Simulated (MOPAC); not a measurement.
**CH6ClInSi (SMILES [CH3][In]([SiH3])[Cl]) at PM3**

What is the adiabatic ionisation energy of CH6ClInSi at PM3? 

The results are computed with MOPAC 23.2.5.

1 further run of the same task is left out (set aside as unsound or not needed).

### Step 1. The molecule

CH6ClInSi has 10 atoms, charge 0, and is taken as a singlet. SMILES: `[CH3][In]([SiH3])[Cl]`. All atoms were displaced at random from a relaxed shape. The run starts from this shape.

Bond lengths: C1–In2 2.130 Å, In2–Si3 2.569 Å, In2–Cl4 2.366 Å, C1–H5 1.119 Å, C1–H6 1.089 Å, C1–H7 1.078 Å, Si3–H8 1.476 Å, Si3–H9 1.479 Å, Si3–H10 1.502 Å. Some angles: C1–In2–Si3 138.5°, C1–In2–Cl4 110.4°, Si3–In2–Cl4 111.1°, In2–C1–H5 108.8°, In2–C1–H6 111.0°, In2–C1–H7 109.7°, In2–Si3–H8 111.0°, In2–Si3–H9 110.1°, In2–Si3–H10 108.5°, H5–C1–H6 107.5°.

### Step 2. A geometry optimisation at PM3

calc.mop reads:

```
PM3 GRADIENTS CYCLES=300 DISP MULLIK GNORM=0.05 THREADS=1 AUX(PRECISION=6)
CH6ClInSi

C -0.967516 1 1.804272 1 -0.782059 1
In -0.430634 1 -0.203438 1 -0.313549 1
Si 1.343799 1 -1.447297 1 1.066688 1
Cl -1.954497 1 -1.716642 1 -1.305704 1
H -0.102303 1 2.300433 1 -1.288320 1
H -1.186968 1 2.371026 1 0.122123 1
H -1.811038 1 1.807859 1 -1.453047 1
H 1.192865 1 -2.908877 1 0.926797 1
H 1.270364 1 -1.030346 1 2.483798 1
H 2.702592 1 -1.048036 1 0.565092 1
```

Command:

```bash
mopac calc.mop
```

calc.out:

```text
MOPAC v23.2.5
PM3 CALCULATION RESULTS
[...]
 *  GNORM      - EXIT WHEN GRADIENT NORM DROPS BELOW 0.050
[...]
           Empirical Formula: C H6 In Si Cl  =    10 atoms
      MOLECULAR POINT GROUP   :   Cs
[...]
 CYCLE:     1 TIME:   0.008 TIME LEFT:  2.00D  GRAD.:    39.687 HEAT: -17.06424
[...]
 CYCLE:    61 TIME:   0.008 TIME LEFT:  2.00D  GRAD.:     0.046 HEAT: -19.80656
[...]
     SCF FIELD WAS ACHIEVED
[...]
                              SUM =        -19.80656 KCAL/MOL = FINAL HEAT OF FORMATION
          TOTAL ENERGY            =       -654.92606 EV
          ELECTRONIC ENERGY       =      -1666.59419 EV
          CORE-CORE REPULSION     =       1011.66814 EV
          COSMO AREA              =        157.53 SQUARE ANGSTROMS
          COSMO VOLUME            =        151.11 CUBIC ANGSTROMS
          GRADIENT NORM           =          0.04606          =       0.01456 PER ATOM
          IONIZATION POTENTIAL    =          9.580319 EV
          HOMO LUMO ENERGIES (EV) =         -9.580 -2.487
          NO. OF FILLED LEVELS    =         12
          MOLECULAR WEIGHT        =        196.4169         POINT GROUP:  Cs
[...]
                             CARTESIAN COORDINATES
   1    C       -0.877946091     1.737774442    -0.717285924
   2   In       -0.422563912    -0.324752369    -0.281581707
   3   Si        1.354592428    -1.339853950     1.057938949
   4   Cl       -2.025411444    -1.645858273    -1.399831098
   5    H       -0.021927411     2.226008602    -1.196578845
   6    H       -1.100138236     2.282254527     0.207625351
   7    H       -1.740331037     1.825560609    -1.382523196
   8    H        1.213575842    -2.815065734     1.087392102
   9    H        1.138183980    -0.655338082     2.361143299
  10    H        2.544419390    -0.833952524     0.319023843
           Empirical Formula: C H6 In Si Cl  =    10 atoms
[...]
              NET ATOMIC CHARGES AND DIPOLE CONTRIBUTIONS
  ATOM NO.   TYPE          CHARGE      No. of ELECS.   s-Pop       p-Pop
    1          C          -0.192695        4.1927     1.14732     3.04538
    2         In          -0.232456        3.2325     1.28700     1.94546
    3         Si           0.454024        3.5460     0.91402     2.63196
    4         Cl          -0.116278        7.1163     1.96829     5.14799
    5          H           0.070025        0.9300     0.92998
    6          H           0.070384        0.9296     0.92962
    7          H           0.072676        0.9273     0.92732
    8          H          -0.042680        1.0427     1.04268
    9          H          -0.041952        1.0420     1.04195
   10          H          -0.041048        1.0410     1.04105
 DIPOLE           X         Y         Z       TOTAL
 POINT-CHG.     3.403    -0.217     2.491     4.223
 HYBRID        -1.049     1.034    -0.827     1.689
 SUM            2.354     0.817     1.664     2.997
[...]
 * JOB ENDED NORMALLY *
[...]
```

Wall time 0.26 s (1 thread of Arm Neoverse N1, shared host).

Step by step:

| step | energy from the first frame kept (eV) | largest force (eV/Å) |
| --- | --- | --- |
| 0 | 0.0000 | 1.0813 |
| 3 | -0.0467 | 0.7362 |
| 6 | -0.0731 | 0.3853 |
| 9 | -0.0978 | 0.2371 |
| 12 | -0.1076 | 0.0656 |
| 15 | -0.1102 | 0.0485 |
| 18 | -0.1133 | 0.0847 |
| 21 | -0.1151 | 0.0665 |
| 24 | -0.1171 | 0.0665 |
| 27 | -0.1180 | 0.0145 |
| 30 | -0.1182 | 0.0138 |
| 33 | -0.1184 | 0.0282 |
| 36 | -0.1186 | 0.0089 |
| 39 | -0.1188 | 0.0110 |
| 42 | -0.1189 | 0.0062 |
| 45 | -0.1189 | 0.0068 |
| 48 | -0.1189 | 0.0032 |
| 51 | -0.1187 | 0.0177 |
| 54 | -0.1189 | 0.0030 |
| 57 | -0.1186 | 0.0152 |
| 60 | -0.1189 | 0.0013 |

After the run. Bond lengths: C1–In2 2.157 Å, In2–Si3 2.446 Å, In2–Cl4 2.359 Å, C1–H5 1.096 Å, C1–H6 1.096 Å, C1–H7 1.093 Å, Si3–H8 1.482 Å, Si3–H9 1.488 Å, Si3–H10 1.489 Å. Some angles: C1–In2–Si3 131.4°, C1–In2–Cl4 107.2°, Si3–In2–Cl4 121.4°, In2–C1–H5 110.5°, In2–C1–H6 110.3°, In2–C1–H7 111.5°, In2–Si3–H8 110.8°, In2–Si3–H9 100.5°, In2–Si3–H10 99.7°, H5–C1–H6 107.8°.

### Step 3. The doublet cation: a structure relaxation at PM3

mol.mop reads:

```
PM3 CYCLES=300 CHARGE=1 DISP DOUBLET GNORM=0.05 UHF THREADS=1 AUX(PRECISION=6)
CH6ClInSi, PM3

C     -0.877946 1     1.737774 1    -0.717286 1
In    -0.422564 1    -0.324752 1    -0.281582 1
Si     1.354592 1    -1.339854 1     1.057939 1
Cl    -2.025411 1    -1.645858 1    -1.399831 1
H     -0.021927 1     2.226009 1    -1.196579 1
H     -1.100138 1     2.282255 1     0.207625 1
H     -1.740331 1     1.825561 1    -1.382523 1
H      1.213576 1    -2.815066 1     1.087392 1
H      1.138184 1    -0.655338 1     2.361143 1
H      2.544419 1    -0.833953 1     0.319024 1
```

Command:

```bash
mopac mol.mop
```

mol.out (excerpt; [...] marks lines left out):

```text
MOPAC v23.2.5
PM3 CALCULATION RESULTS
[...]
 *  GNORM      - EXIT WHEN GRADIENT NORM DROPS BELOW 0.050
[...]
           Empirical Formula: C H6 In Si Cl  =    10 atoms
      MOLECULAR POINT GROUP   :   Cs
[...]
 CYCLE:     1 TIME:   0.008 TIME LEFT:  2.00D  GRAD.:    36.193 HEAT:  196.0811
[...]
 CYCLE:    93 TIME:   0.000 TIME LEFT:  2.00D  GRAD.:     0.049 HEAT:  184.2849
[...]
     SCF FIELD WAS ACHIEVED
[...]
                              SUM =        184.28486 KCAL/MOL = FINAL HEAT OF FORMATION
          TOTAL ENERGY            =       -646.07581 EV
          ELECTRONIC ENERGY       =      -1652.19375 EV
          CORE-CORE REPULSION     =       1006.11794 EV
          COSMO AREA              =        159.33 SQUARE ANGSTROMS
          COSMO VOLUME            =        154.22 CUBIC ANGSTROMS
          GRADIENT NORM           =          0.04929          =       0.01559 PER ATOM
          IONIZATION POTENTIAL    =         13.110462 EV
          ALPHA SOMO LUMO (EV)    =        -13.110 -6.965
          BETA  SOMO LUMO (EV)    =        -14.433 -7.924
          NO. OF ALPHA ELECTRONS  =         12
          NO. OF BETA  ELECTRONS  =         11
          MOLECULAR WEIGHT        =        196.4169         POINT GROUP:  Cs
[...]
                             CARTESIAN COORDINATES
[...]
              NET ATOMIC CHARGES AND DIPOLE CONTRIBUTIONS
  ATOM NO.   TYPE          CHARGE      No. of ELECS.   s-Pop       p-Pop
    1          C          -0.140117        4.1401     1.14693     2.99319
    2         In          -0.042734        3.0427     1.34594     1.69680
    3         Si           0.979852        3.0201     0.99473     2.02542
    4         Cl           0.100183        6.8998     1.96785     4.93196
    5          H           0.090088        0.9099     0.90991
    6          H           0.091430        0.9086     0.90857
    7          H           0.098133        0.9019     0.90187
    8          H          -0.068362        1.0684     1.06836
    9          H          -0.054329        1.0543     1.05433
   10          H          -0.054144        1.0541     1.05414
 DIPOLE           X         Y         Z       TOTAL
 POINT-CHG.     6.399    -2.112     4.789     8.267
 HYBRID        -0.442     0.819    -0.360     0.998
 SUM            5.957    -1.293     4.430     7.535
[...]
                    (S**2)  =    0.767815
[...]
 * JOB ENDED NORMALLY *
[...]
```

Wall time 0.44 s (1 thread of Arm Neoverse N1, shared host).

The path in brief:

| step | energy from the first frame kept (eV) | largest force (eV/Å) |
| --- | --- | --- |
| 0 | 0.0000 | 1.2473 |
| 4 | -0.2848 | 0.3950 |
| 8 | -0.3395 | 0.4035 |
| 12 | -0.4013 | 0.2333 |
| 16 | -0.4347 | 0.2624 |
| 20 | -0.4658 | 0.1186 |
| 24 | -0.4740 | 0.0959 |
| 28 | -0.4886 | 0.1665 |
| 32 | -0.4994 | 0.0696 |
| 36 | -0.5053 | 0.0519 |
| 40 | -0.5076 | 0.0155 |
| 44 | -0.5079 | 0.0133 |
| 48 | -0.5095 | 0.1052 |
| 52 | -0.5115 | 0.0072 |
| 56 | -0.5115 | 0.0025 |
| 60 | -0.5115 | 0.0021 |
| 64 | -0.5115 | 0.0056 |
| 68 | -0.5115 | 0.0150 |
| 72 | -0.5115 | 0.0013 |
| 76 | -0.5115 | 0.0034 |
| 80 | -0.5115 | 0.0031 |
| 84 | -0.5115 | 0.0013 |
| 88 | -0.5115 | 0.0024 |
| 92 | -0.5115 | 0.0013 |

After the run. Bond lengths: C1–In2 2.142 Å, In2–Si3 2.760 Å, In2–Cl4 2.290 Å, C1–H5 1.096 Å, C1–H6 1.097 Å, C1–H7 1.097 Å, Si3–H8 1.474 Å, Si3–H9 1.502 Å, Si3–H10 1.502 Å. Some angles: C1–In2–Si3 126.5°, C1–In2–Cl4 127.5°, Si3–In2–Cl4 106.0°, In2–C1–H5 110.8°, In2–C1–H6 110.4°, In2–C1–H7 109.3°, In2–Si3–H8 120.2°, In2–Si3–H9 73.5°, In2–Si3–H10 73.6°, H5–C1–H6 108.5°.

### Step 4. What came out

At PM3:

```
                                                               quantity           value
                                    run 1, PM3: total energy at the end    -24.06809 Eh
                                              run 1, PM3: dipole moment          3.00 D
                                                run 1, PM3: HOMO energy        -9.58 eV
                                                run 1, PM3: LUMO energy        -2.49 eV
                                              run 1, PM3: HOMO–LUMO gap         7.09 eV
                                          run 1, PM3: heat of formation  -19.8 kcal/mol
                                doublet cation: total energy at the end    -23.74285 Eh
                             doublet cation: HOMO energy (over α and β)       -13.11 eV
                             doublet cation: LUMO energy (over α and β)        -7.92 eV
                                      doublet cation: heat of formation  184.3 kcal/mol
                                                   doublet cation: ⟨S²⟩           0.768
adiabatic ionisation energy (to the doublet cation, no zero-point term)        8.850 eV
```

**Reading.** The adiabatic ionisation energy (to the doublet cation, no zero-point term) is 8.85 eV (854 kJ/mol). The optimisation (run 1, PM3) took 60 steps and changed the energy by -0.119 eV. Mulliken charges (run 1, PM3) run from -0.44 on C1 to +0.65 on Si3. The optimisation (doublet cation) took 92 steps and changed the energy by -0.512 eV.
